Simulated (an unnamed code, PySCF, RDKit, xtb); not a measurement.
# C3H11OPSi: which of the isomers drawn lies lowest?, part 3 of 3

Which of a sample of isomers of C3H11OPSi is the most stable in the gas at 298.15 K, and what are its properties? The sample is small against all isomers, and the most stable one of this formula need not be in it.

xtb, the unnamed code and PySCF; isolated molecules. Earlier steps stand in the parts before.

**15. NMR shieldings (GIAO PBE0/pcSseg-1)**

An in-house driver calls PySCF's response routines at GIAO PBE0/pcSseg-1; it has no typed input.

Log:

```text
coarse grid: 14416 points
cycle   1  E = -826.3766203202  dE =  1.943e-01  |g| = 7.094e-01  |ddm| = 3.450e+00
cycle   2  E = -826.2221255324  dE =  1.545e-01  |g| = 1.141e+00  |ddm| = 1.731e+00
cycle   3  E = -826.4739996545  dE = -2.519e-01  |g| = 1.278e-01  |ddm| = 1.262e+00
cycle   4  E = -826.4771770143  dE = -3.177e-03  |g| = 4.047e-02  |ddm| = 1.320e-01
cycle   5  E = -826.4775693660  dE = -3.924e-04  |g| = 5.342e-03  |ddm| = 3.591e-02
cycle   6  E = -826.4775761369  dE = -6.771e-06  |g| = 2.288e-03  |ddm| = 9.085e-03
final grid: 127776 points
cycle   7  E = -826.5231143734  dE = -1.659e-05  |g| = 1.109e-02  |ddm| = 2.637e-02
cycle   8  E = -826.5230910003  dE =  2.337e-05  |g| = 1.574e-02  |ddm| = 2.031e-02
cycle   9  E = -826.5231399551  dE = -4.895e-05  |g| = 1.697e-03  |ddm| = 1.206e-02
cycle  10  E = -826.5231405763  dE = -6.213e-07  |g| = 1.169e-04  |ddm| = 1.761e-03
cycle  11  E = -826.5231405791  dE = -2.753e-09  |g| = 4.520e-05  |ddm| = 1.604e-04
cycle  12  E = -826.5231405796  dE = -4.684e-10  |g| = 1.268e-05  |ddm| = 6.078e-05
converged SCF energy = -826.5231405796

GIAO shielding tensors (ppm)
atom      isotropic    diamagn.    paramagn.     s11        s22        s33       span
  0 C      163.163     248.697     -85.534    148.164    160.833    180.493     32.328
  1 C      118.566     243.216    -124.650     89.107    102.705    163.887     74.780
  2 C      181.779     255.358     -73.579    171.276    185.326    188.735     17.459
  3 O      275.207     399.489    -124.283    220.929    286.029    318.663     97.734
  4 P      580.463     968.659    -388.196    531.690    578.726    630.972     99.282
  5 Si     337.322     881.525    -544.203    274.331    346.864    390.773    116.442
  6 H       30.103      27.157       2.946     26.480     26.811     37.018     10.539
  7 H       29.735      31.025      -1.290     25.444     30.381     33.381      7.937
  8 H       29.635      28.316       1.319     26.244     27.461     35.199      8.954
  9 H       27.475      31.507      -4.032     23.254     28.094     31.076      7.822
 10 H       27.150      28.839      -1.689     21.946     26.633     32.869     10.923
 11 H       25.293      30.777      -5.484     22.593     23.706     29.580      6.987
 12 H       30.524      30.996      -0.473     26.538     28.654     36.379      9.840
 13 H       31.099      29.495       1.604     26.746     28.678     37.872     11.126
 14 H       30.304      29.438       0.866     25.736     27.772     37.406     11.669
 15 H       29.195      30.779      -1.584     24.030     27.467     36.088     12.058
 16 H       29.947      30.033      -0.085     25.220     27.351     37.271     12.050
```

Isotropic shieldings, averaged over atoms that the bond graph makes equivalent (absolute, not shifts):

| atoms | shielding (ppm) |
| --- | --- |
| C1 | 163.2 |
| C2 | 118.6 |
| C3 | 181.8 |
| O4 | 275.2 |
| P5 | 580.5 |
| Si6 | 337.3 |
| H7, H8, H9 | 29.82 |
| H10, H11 | 27.31 |
| H12 | 25.29 |
| H13, H14, H15 | 30.64 |
| H16, H17 | 29.57 |

**16. The cation at the same geometry (PBE0/def2-SVPD)**

input.yaml reads:

```yaml
basis:
  gaussian:
    orbitals: def2-SVPD
crystal:
  periodic: [false, false, false]
  atoms:
    - {symbol: C, position_ang: [2.073619, -1.560785, 1.210263]}
    - {symbol: C, position_ang: [0.625027, -1.756638, 0.778640]}
    - {symbol: C, position_ang: [-1.839185, 1.657599, 0.866039]}
    - {symbol: O, position_ang: [-0.219292, -0.678320, 1.154192]}
    - {symbol: P, position_ang: [0.019278, 0.632370, -1.810851]}
    - {symbol: Si, position_ang: [-0.192817, 0.857330, 0.460476]}
    - {symbol: H, position_ang: [2.680492, -2.455464, 0.962328]}
    - {symbol: H, position_ang: [2.534769, -0.688383, 0.701395]}
    - {symbol: H, position_ang: [2.135483, -1.388789, 2.303709]}
    - {symbol: H, position_ang: [0.574378, -1.922876, -0.325780]}
    - {symbol: H, position_ang: [0.206812, -2.670950, 1.252885]}
    - {symbol: H, position_ang: [0.934142, 1.684895, 1.031695]}
    - {symbol: H, position_ang: [-2.674200, 1.102755, 0.393926]}
    - {symbol: H, position_ang: [-1.865286, 2.707819, 0.511261]}
    - {symbol: H, position_ang: [-1.999360, 1.659162, 1.963510]}
    - {symbol: H, position_ang: [1.456773, 0.529316, -1.756565]}
    - {symbol: H, position_ang: [0.070677, 2.065190, -1.970736]}
total_charge: 1
hamiltonian:
  xc: pbe0
magnetization:
  spin_polarized: true
  initial_magnetization: 1
```

Launch:

```bash
dft run input.yaml --threads 4 --pin off --max-ram 7830MiB --events-out events.jsonl --progress --plain --runs-dir runs
```

Log, cut to the lines that bear on the results:

```text
Warning: RAYON_NUM_THREADS=4 ignored (pool sized by the plan → 4); use --threads N
[... 2 set-up lines as earlier in the session ...]
[...]
1886 factors; their error is unknown
[...]
mean field -22474.26494093 eV, -825.9140029751 hartree, gradient 2.6e-5 eV, S^2 0.760455; 4 other end points of the search recorded, 0 dependent functions left out
reference -22474.26498090 eV, -825.9140044442 hartree; 33, 32 occupied and 186, 187 virtual orbitals, 1886 factors
Total energy: -22474.26498090 eV, -825.9140044442 hartree
```

It took 13 s on 4 threads of Arm Neoverse V2, shared host; peak memory 0.95 GiB.

Difference from the parent: 9.14 eV.

**17. The anion at the same geometry (PBE0/def2-SVPD)**

Edit input.yaml of step 16 so:

```diff
@@ -1,4 +1 @@
-basis:
-  gaussian:
-    orbitals: def2-SVPD
 crystal:
@@ -23,7 +20,7 @@
     - {symbol: H, position_ang: [0.070677, 2.065190, -1.970736]}
-total_charge: 1
-hamiltonian:
-  xc: pbe0
-magnetization:
-  spin_polarized: true
-  initial_magnetization: 1
+basis:
+  gaussian: {orbitals: def2-SVPD}
+magnetization: {spin_polarized: true, initial_magnetization: 1}
+hamiltonian: {xc: {name: PBE0}}
+total_charge: -1
+scf: {lower_state_search: off}
```

Launch:

```bash
dft run input.yaml --threads 4 --pin off --max-ram 7830MiB --events-out events.jsonl --progress --plain --runs-dir runs
```

Log, cut to the lines that bear on the results:

```text
Warning: RAYON_NUM_THREADS=4 ignored (pool sized by the plan → 4); use --threads N
[... 2 set-up lines as earlier in the session ...]
[...]
1886 factors; their error is unknown
[...]
mean field -22481.99827075 eV, -826.1981976043 hartree, gradient 3.8e-6 eV, S^2 0.750985; 0 other end points of the search recorded, 0 dependent functions left out
reference -22481.99831923 eV, -826.1981993860 hartree; 34, 33 occupied and 185, 186 virtual orbitals, 1886 factors
Total energy: -22481.99831923 eV, -826.1981993860 hartree
Checks for a lower state left out: stability, starts, cluster_reference, orbital_swaps, neighbouring_geometries, increment
```

It took 6.3 s on 4 threads of Arm Neoverse V2, shared host; peak memory 0.84 GiB.

Parent less the species with the added electron: -1.41 eV. The extra electron isn't bound at this geometry, so the number measures the basis, not the molecule.

**18. The triplet at the same geometry (PBE0/def2-SVPD)**

Edit input.yaml of step 17 so:

```diff
@@ -21,6 +21,8 @@
 basis:
-  gaussian: {orbitals: def2-SVPD}
-magnetization: {spin_polarized: true, initial_magnetization: 1}
-hamiltonian: {xc: {name: PBE0}}
-total_charge: -1
-scf: {lower_state_search: off}
+  gaussian:
+    orbitals: def2-SVPD
+magnetization:
+  spin_polarized: true
+  initial_magnetization: 2
+hamiltonian:
+  xc: pbe0
```

Launch:

```bash
dft run input.yaml --threads 4 --pin off --max-ram 7830MiB --events-out events.jsonl --progress --plain --runs-dir runs
```

Log, cut to the lines that bear on the results:

```text
Warning: RAYON_NUM_THREADS=4 ignored (pool sized by the plan → 4); use --threads N
[... 2 set-up lines as earlier in the session ...]
[...]
1886 factors; their error is unknown
[...]
mean field -22477.90455503 eV, -826.0477563263 hartree, gradient 7.1e-6 eV, S^2 2.006170; 7 other end points of the search recorded, 0 dependent functions left out
reference -22477.90460625 eV, -826.0477582088 hartree; 34, 32 occupied and 185, 187 virtual orbitals, 1886 factors
Total energy: -22477.90460625 eV, -826.0477582088 hartree
```

Wall time 31 s (4 threads of Arm Neoverse V2, shared host); peak memory 1.4 GiB.

It lies 5.50 eV above the singlet.

**19. Outcome**

This closing draws on all 3 parts.

| quantity | value |
| --- | --- |
| lowest structure found | CCO[Si@H](C)P, singlet |
| next finalist | CC(C)O[SiH2]P, singlet, 6.3 kcal/mol higher in G |
| share at equilibrium, among the finalists | 100.0 % |
| funnel | 22 starts, 22 minima at GFN2-xTB, 10 screening runs, 4 relaxed, 3 ranked |
| dipole moment (PBE0/def2-SVPD) | 0.71 D |
| HOMO energy (PBE0/def2-SVPD) | -7.28 eV |
| LUMO energy (PBE0/def2-SVPD) | 0.23 eV |
| HOMO–LUMO gap (PBE0/def2-SVPD) | 7.50 eV |
| lowest excitation (TD-PBE0/def2-SVPD) | 6.21 eV (f = 0.003) |
| strongest of the states computed, same level | 7.01 eV (f = 0.234) |
| lowest triplet excitation, same level, Tamm-Dancoff | 5.50 eV |
| vertical ionisation energy | 9.14 eV |
| vertical electron affinity | -1.41 eV (unbound: the value depends on the basis) |
| vertical triplet less singlet | +5.50 eV |

**Reading.** `CCO[Si@H](C)P` comes out lowest. Among the finalists first place is clear (6.3 kcal/mol); structures outside the list aren't covered. HF/STO-3G, r2SCAN-D4/def2-SVP, PBE-D3(BJ)/def2-SVP, HF/def2-SVP and MP2/def2-SVP already put its bonding pattern lowest among the structures in one piece; GFN2-xTB favours the singlet CC(C)O[SiH2]P. 6 minima inside the window were never screened. The search is not exhaustive (a finite list of starts, one conformer a finalist), so a lower isomer can't be ruled out. Only 6 drawn patterns were tried, so whole families of isomers are missing, and the result ranks this sample alone. The lowest isomer need not be the one that is made and kept in a bottle, which depends on barriers.
